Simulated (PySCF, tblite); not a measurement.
**C₂H₁₂GeOSi₂: geometry, infrared bands and NMR shifts**

What infrared bands and NMR shifts should C₂H₁₂GeOSi₂ (`CO[SiH2][C@@H]([SiH3])[GeH3]`) show?

Programs: tblite 0.8.0 and PySCF 2.14.0, with density-fitted response routines of our own. Each step states its level of theory. These are calculated values for one molecule in the gas phase, unless marked as measured. Atoms count from 0, in the outputs and in this text.

## Step 1: Starting geometry

18 atoms, charge 0, multiplicity 1; geometry from: force field or distance geometry start.

Bonds of the start (Å): C0–O1 1.42, O1–Si2 1.71, Si2–C3 1.87, C3–Si4 1.87, C3–Ge5 1.94, C0–H6 1.10, C0–H7 1.12, C0–H8 1.11, Si2–H9 1.46, Si2–H10 1.46, C3–H11 1.09, Si4–H12 1.48, Si4–H13 1.47, Si4–H14 1.47, Ge5–H15 1.55, Ge5–H16 1.54, Ge5–H17 1.56.

## Step 2: Relaxing the molecule with GFN2-xTB

The job: settings as JSON, then the geometry in Å.

```
{"job": {"kind": "relax", "xc": "GFN2-xTB", "basis": "xTB"}, "charge": 0, "multiplicity": 1}
C      3.048500    -0.213000     0.166600
O      1.799200     0.394400    -0.119300
Si     0.620500    -0.805100    -0.429500
C     -0.940500     0.047800    -1.011500
Si    -2.416200    -0.827300    -0.267000
Ge    -0.988200     1.904100    -0.460000
H      3.887100     0.477700    -0.009900
H      3.000400    -0.560900     1.229900
H      3.170200    -1.113100    -0.471000
H      1.024100    -1.732200    -1.478300
H      0.324400    -1.556900     0.783700
H     -1.056000     0.004700    -2.096200
H     -2.072000    -2.143700     0.306400
H     -3.459300    -0.972300    -1.293400
H     -2.953200     0.019000     0.808600
H     -2.465700     2.253800    -0.149700
H     -0.417400     2.767000    -1.606200
H     -0.114700     2.062600     0.820500
```

The run is started by

```sh
$ OMP_NUM_THREADS=1 python probes_run.py task.json out
```

One launch serves the whole session: the jobs run in the order shown.

What it wrote:

```text
step      E/eV     max force
  0    -540.26871    2.032
  1    -540.40032    1.169
  2    -540.48022    1.109
  3    -540.51242    0.790
  4    -540.57758    0.468
  5    -540.59783    0.362
  6    -540.62445    0.341
  7    -540.64060    0.315
  8    -540.66081    0.399
  9    -540.67525    0.284
 10    -540.68425    0.202
 11    -540.69008    0.201
 12    -540.69825    0.291
 13    -540.70734    0.267
 14    -540.71521    0.243
 15    -540.72134    0.179
 16    -540.72718    0.199
 17    -540.73383    0.235
 18    -540.74111    0.223
 19    -540.74695    0.155
 20    -540.75086    0.143
 21    -540.75407    0.157
 22    -540.75765    0.160
 23    -540.76175    0.173
 24    -540.76617    0.190
 25    -540.77105    0.187
 26    -540.77664    0.199
 27    -540.78202    0.180
 28    -540.78608    0.121
 29    -540.78898    0.123
 30    -540.79125    0.103
 31    -540.79348    0.111
 32    -540.79623    0.112
 33    -540.79983    0.166
 34    -540.80492    0.206
 35    -540.81241    0.239
 36    -540.82267    0.305
 37    -540.83421    0.286
 38    -540.84418    0.193
 39    -540.85087    0.163
 40    -540.85516    0.143
 41    -540.85842    0.109
 42    -540.86076    0.160
 43    -540.86315    0.124
 44    -540.86508    0.106
 45    -540.86654    0.075
 46    -540.86732    0.079
 47    -540.86846    0.076
 48    -540.86936    0.087
 49    -540.87031    0.073
 50    -540.87120    0.079
 51    -540.87216    0.082
 52    -540.87315    0.086
 53    -540.87405    0.088
 54    -540.87475    0.058
 55    -540.87534    0.067
 56    -540.87596    0.064
 57    -540.87677    0.089
 58    -540.87769    0.084
 59    -540.87852    0.069
 60    -540.87927    0.086
 61    -540.88017    0.092
 62    -540.88130    0.131
 63    -540.88244    0.128
 64    -540.88342    0.073
 65    -540.88435    0.085
 66    -540.88556    0.093
 67    -540.88741    0.141
 68    -540.88958    0.139
 69    -540.89111    0.084
 70    -540.89226    0.081
 71    -540.89313    0.083
 72    -540.89410    0.083
 73    -540.89511    0.055
 74    -540.89571    0.052
 75    -540.89639    0.073
 76    -540.89724    0.094
 77    -540.89816    0.075
 78    -540.89895    0.052
 79    -540.89956    0.055
 80    -540.90010    0.064
 81    -540.90064    0.072
 82    -540.90119    0.062
 83    -540.90177    0.070
 84    -540.90244    0.069
 85    -540.90310    0.049
 86    -540.90356    0.042
 87    -540.90391    0.042
 88    -540.90417    0.040
 89    -540.90445    0.043
 90    -540.90482    0.050
 91    -540.90526    0.060
 92    -540.90566    0.045
 93    -540.90600    0.043
 94    -540.90632    0.041
 95    -540.90669    0.041
 96    -540.90714    0.046
 97    -540.90747    0.033
 98    -540.90772    0.034
 99    -540.90793    0.038
100    -540.90817    0.040
101    -540.90839    0.029
102    -540.90857    0.031
103    -540.90875    0.034
104    -540.90898    0.041
105    -540.90933    0.055
106    -540.90974    0.057
107    -540.91006    0.050
108    -540.91027    0.039
109    -540.91044    0.037
110    -540.91066    0.040
111    -540.91098    0.045
112    -540.91136    0.059
113    -540.91164    0.048
114    -540.91180    0.031
115    -540.91188    0.019
116    -540.91194    0.017
117    -540.91198    0.023
118    -540.91206    0.028
119    -540.91217    0.040
120    -540.91229    0.041
121    -540.91239    0.027
122    -540.91244    0.018
123    -540.91247    0.015
124    -540.91251    0.025
125    -540.91256    0.030
126    -540.91260    0.026
127    -540.91265    0.029
128    -540.91270    0.029
129    -540.91275    0.019
130    -540.91279    0.017
131    -540.91281    0.011
132    -540.91283    0.015
133    -540.91286    0.020
134    -540.91292    0.026
135    -540.91299    0.029
136    -540.91306    0.018
137    -540.91309    0.012
138    -540.91312    0.010
139    -540.91314    0.009
```

Along the way: (not every step is listed)

```
step  energy from step 0 (eV)  largest force (eV/Å)
   0                   0.0000                2.0317
   1                  -0.1316                1.1688
   2                  -0.2115                1.1093
   3                  -0.2437                0.7898
   4                  -0.3089                0.4678
   5                  -0.3291                0.3621
   6                  -0.3557                0.3407
   7                  -0.3719                0.3146
   8                  -0.3921                0.3993
  20                  -0.4821                0.1427
  32                  -0.5275                0.1118
  44                  -0.5964                0.1064
  56                  -0.6072                0.0636
  68                  -0.6209                0.1392
  80                  -0.6314                0.0642
  92                  -0.6369                0.0455
 104                  -0.6403                0.0407
 116                  -0.6432                0.0172
 128                  -0.6440                0.0289
 134                  -0.6442                0.0260
 135                  -0.6443                0.0295
 136                  -0.6443                0.0185
 137                  -0.6444                0.0123
 138                  -0.6444                0.0105
 139                  -0.6444                0.0094
```

Close pairs (by a distance rule), those that changed most:

```
   bond  before (Å)  after (Å)  change (Å)
 O1–Si2       1.710      1.629      -0.081
Ge5–H17       1.558      1.496      -0.062
Ge5–H16       1.544      1.498      -0.047
Ge5–H15       1.550      1.511      -0.039
 C3–Ge5       1.937      1.974      +0.037
  C0–H7       1.120      1.092      -0.027
  C0–O1       1.418      1.395      -0.023
 C3–Si4       1.870      1.893      +0.023
```

The end geometry stands in the next job.

## Step 3: Vibrational analysis with GFN2-xTB

The job: settings as JSON, then the geometry in Å.

```
{"job": {"kind": "ir", "xc": "GFN2-xTB", "basis": "xTB"}, "charge": 0, "multiplicity": 1}
C      2.960219     0.068998     0.086950
O      1.606048     0.164779    -0.235566
Si     0.554901    -1.077354    -0.321232
C     -0.972886    -0.145988    -0.919804
Si    -2.591110    -0.829577    -0.214342
Ge    -0.743039     1.774687    -0.526645
H      3.400781     1.062614     0.008564
H      3.089169    -0.303167     1.105808
H      3.473319    -0.609048    -0.598714
H      1.028894    -2.099311    -1.264266
H      0.415697    -1.701129     1.001015
H     -1.028922    -0.242812    -2.005655
H     -2.698831    -2.243099    -0.592660
H     -3.731753    -0.095435    -0.773171
H     -2.614303    -0.719917     1.245550
H     -2.018417     2.521137    -0.840559
H      0.320801     2.434408    -1.348622
H     -0.459325     2.046532     0.916933
```

What it wrote:

```text
mode    cm-1     km/mol
  1      23.1      0.04
  2      79.4      0.30
  3      84.1      1.02
  4     112.0      0.04
  5     129.5      0.44
  6     134.1      1.81
  7     179.4      0.58
  8     193.3      1.19
  9     205.4      0.67
 10     285.7      8.76
 11     429.6     28.08
 12     480.6     10.28
 13     496.0     24.88
 14     511.9      2.42
 15     533.0     47.80
 16     587.2     51.73
 17     635.4    212.79
 18     732.1    227.30
 19     758.2     50.05
 20     761.5     93.61
 21     775.8    410.43
 22     781.5    246.77
 23     787.3    294.33
 24     807.1    394.68
 25     829.2    180.84
 26     854.3    359.55
 27     881.0     97.01
 28     882.7    113.45
 29    1051.7     63.23
 30    1074.1    126.15
 31    1128.6    110.64
 32    1136.1      1.86
 33    1153.5     61.25
 34    1416.6      0.08
 35    1483.2      4.87
 36    1489.2      2.16
 37    1909.9    264.57
 38    2006.8    411.02
 39    2050.9    413.87
 40    2189.5    370.74
 41    2224.0    129.81
 42    2228.9    238.33
 43    2233.8    533.15
 44    2251.2    380.90
 45    2929.9     40.30
 46    2952.1     39.57
 47    2964.9     46.35
 48    3001.5     19.70
```

The strongest bands and the atoms that carry them (share of the mass-weighted mode):

```
cm⁻¹  km/mol                                  atoms
 776   410.4           H14 26 %, H13 25 %, H15 10 %
 807   394.7  H10 19 %, H9 16 %, H16 14 %, H17 12 %
 854   359.6           H17 41 %, H16 25 %, H15 14 %
2007   411.0           H16 51 %, H17 26 %, H15 22 %
2051   413.9                     H17 62 %, H16 36 %
2190   370.7                      H9 50 %, H10 43 %
2234   533.1            H12 36 %, H9 30 %, H10 29 %
2251   380.9                               H14 94 %
```

## Step 4: Shielding tensors: PBE0/pcSseg-1

The job, as its differences from that of step 3:

```diff
@@ -1,2 +1,2 @@
-{"job": {"kind": "ir", "xc": "GFN2-xTB", "basis": "xTB"}, "charge": 0, "multiplicity": 1}
+{"job": {"kind": "nmr", "xc": "PBE0", "basis": "pcSseg-1"}, "charge": 0, "multiplicity": 1}
 C      2.960219     0.068998     0.086950
```

With the program's defaults for keys left out, this is: GIAO PBE0/pcSseg-1 NMR shielding, non-relativistic, gas phase.

What it wrote:

```text
coarse grid: 65448 points
cycle   1  E = -2813.5844403933  dE = -3.178e-01  |g| = 1.079e+00  |ddm| = 3.803e+00
cycle   2  E = -2813.4274128579  dE =  1.570e-01  |g| = 1.362e+00  |ddm| = 1.738e+00
cycle   3  E = -2813.7014458320  dE = -2.740e-01  |g| = 2.298e-01  |ddm| = 1.315e+00
cycle   4  E = -2813.7101293284  dE = -8.683e-03  |g| = 6.570e-02  |ddm| = 1.943e-01
cycle   5  E = -2813.7105600258  dE = -4.307e-04  |g| = 1.042e-02  |ddm| = 4.624e-02
cycle   6  E = -2813.7105796727  dE = -1.965e-05  |g| = 4.714e-03  |ddm| = 1.427e-02
cycle   7  E = -2813.7105852726  dE = -5.600e-06  |g| = 7.655e-04  |ddm| = 4.851e-03
final grid: 134984 points
cycle   8  E = -2813.7105932761  dE =  6.875e-09  |g| = 9.111e-04  |ddm| = 2.352e-03
cycle   9  E = -2813.7105930876  dE =  1.886e-07  |g| = 1.261e-03  |ddm| = 1.879e-03
cycle  10  E = -2813.7105934719  dE = -3.843e-07  |g| = 9.580e-05  |ddm| = 1.134e-03
cycle  11  E = -2813.7105934743  dE = -2.408e-09  |g| = 2.171e-05  |ddm| = 1.235e-04
cycle  12  E = -2813.7105934743  dE = -5.275e-11  |g| = 3.210e-06  |ddm| = 1.345e-05
converged SCF energy = -2813.7105934743

GIAO shielding tensors (ppm)
atom      isotropic    diamagn.    paramagn.     s11        s22        s33       span
  0 C      133.311     239.985    -106.674    105.426    107.520    186.987     81.561
  1 O      321.499     403.063     -81.564    284.452    326.114    353.931     69.479
  2 Si     361.380     882.672    -521.292    310.119    346.343    427.678    117.559
  3 C      202.172     263.075     -60.904    184.539    209.634    212.342     27.803
  4 Si     422.826     879.760    -456.934    388.907    407.964    471.609     82.702
  5 Ge    1553.716    2756.444   -1202.728   1467.976   1503.135   1690.037    222.061
  6 H       27.759      28.017      -0.258     22.983     25.685     34.610     11.627
  7 H       28.068      28.271      -0.204     23.743     25.368     35.093     11.349
  8 H       28.083      27.466       0.618     23.690     25.361     35.199     11.509
  9 H       26.716      31.095      -4.378     23.320     24.705     32.123      8.803
 10 H       26.980      31.589      -4.609     23.347     25.778     31.816      8.469
 11 H       31.763      33.259      -1.496     26.812     28.038     40.439     13.627
 12 H       27.637      28.796      -1.160     23.518     25.431     33.961     10.444
 13 H       27.609      28.901      -1.292     23.584     25.647     33.596     10.011
 14 H       27.822      29.408      -1.586     24.256     26.056     33.155      8.899
 15 H       28.048      30.231      -2.182     20.948     23.202     39.994     19.046
 16 H       27.773      30.541      -2.768     20.387     23.702     39.231     18.844
 17 H       28.062      30.903      -2.841     21.712     23.450     39.024     17.311
```

Wall time 67 s (1 thread of Arm Neoverse N1, shared host); peak memory 1 GiB.

Shifts follow as δ = σ(reference) − σ, with reference shieldings (ppm) from runs at the same level and on the same kind of geometry: 1H TMS 31.72, 13C TMS 186.9, 29Si TMS 349.2, 17O H2O 336.1, 73Ge GeMe4 1331. The references are single molecules in the gas phase, so shifts against H2O, NH3, PH3, H3PO4 or CFCl3 are not on the usual liquid scales and can be off by tens of ppm. Atoms listed in one row are averaged.

```
        atoms                                  environment  σ (ppm)  δ (ppm)
           C0                    methyl carbon bonded to O    133.3     53.6
           C3                 sp3 CH bonded to Ge and 2 Si    202.2    -15.2
           H9         hydrogen on a silicon bonded to C, O    26.72     5.00
          H10         hydrogen on a silicon bonded to C, O    26.98     4.74
H12, H13, H14            hydrogen on a silicon bonded to C    27.69     4.03
H15, H16, H17          hydrogen on a germanium bonded to C    27.96     3.76
   H6, H7, H8      hydrogen on a methyl carbon bonded to O    27.97     3.75
          H11  hydrogen on an sp3 CH bonded to Ge and 2 Si    31.76    -0.05
           O1                       oxygen bonded to C, Si    321.5     14.6
          Si2                  silicon bonded to C, O, 2 H    361.4    -12.2
          Si4                     silicon bonded to C, 3 H    422.8    -73.7
          Ge5                   germanium bonded to C, 3 H     1554     -223
```

The run also stored atomic charges by several schemes (e):

```
atoms  Mulliken    IAO  Hirshfeld  ESP fit
   C0      0.00  -0.20      -0.03    -0.30
   O1     -0.66  -0.63      -0.20    -0.24
  Si2      0.91   1.00       0.38     0.52
   C3     -1.09  -0.91      -0.27    -0.47
  Si4      0.51   0.60       0.30     0.34
  Ge5      0.28   0.50       0.29     0.26
```

Mayer bond orders: C0–O1 0.90, O1–Si2 0.94, Si2–C3 0.87, C3–Si4 0.89, C3–Ge5 0.88.

## Step 5: What came out

| quantity | value |
| --- | --- |
| strongest single infrared mode (GFN2-xTB) | 2234 cm⁻¹, 533 km/mol |
| zero-point energy (GFN2-xTB) | 75.5 kcal/mol |
| 13C shifts against TMS (PBE0/pcSseg-1) | 53.6, -15.2 ppm |
| 1H shifts against TMS (PBE0/pcSseg-1, means over atoms taken as alike) | 5.00, 4.74, 4.03, 3.76, 3.75, -0.05 ppm |
| 17O shifts against H2O (PBE0/pcSseg-1) | 14.6 ppm |
| 29Si shifts against TMS (PBE0/pcSseg-1) | -12.2, -73.7 ppm |
| 73Ge shifts against GeMe4 (PBE0/pcSseg-1) | -223 ppm |

Over 139 steps the energy fell by 0.644 eV; of the close pairs, O1–Si2 changed most, 1.710 to 1.629 Å. All 48 modes are real, so the xTB geometry is a minimum. The strongest single mode, at 2234 cm⁻¹, has its largest shares on H12, H9 and H10 (the list is cut at 3 atoms). GFN2-xTB is a fitted tight-binding method: band positions and strengths are rough. Its intensities can rank the bands wrongly. At PBE0/pcSseg-1: The widest tensor belongs to Ge5: span 222 ppm, with a paramagnetic part of -1203 ppm. Spin-orbit coupling is left out, which matters for shieldings and couplings at and beside the heavy atoms.
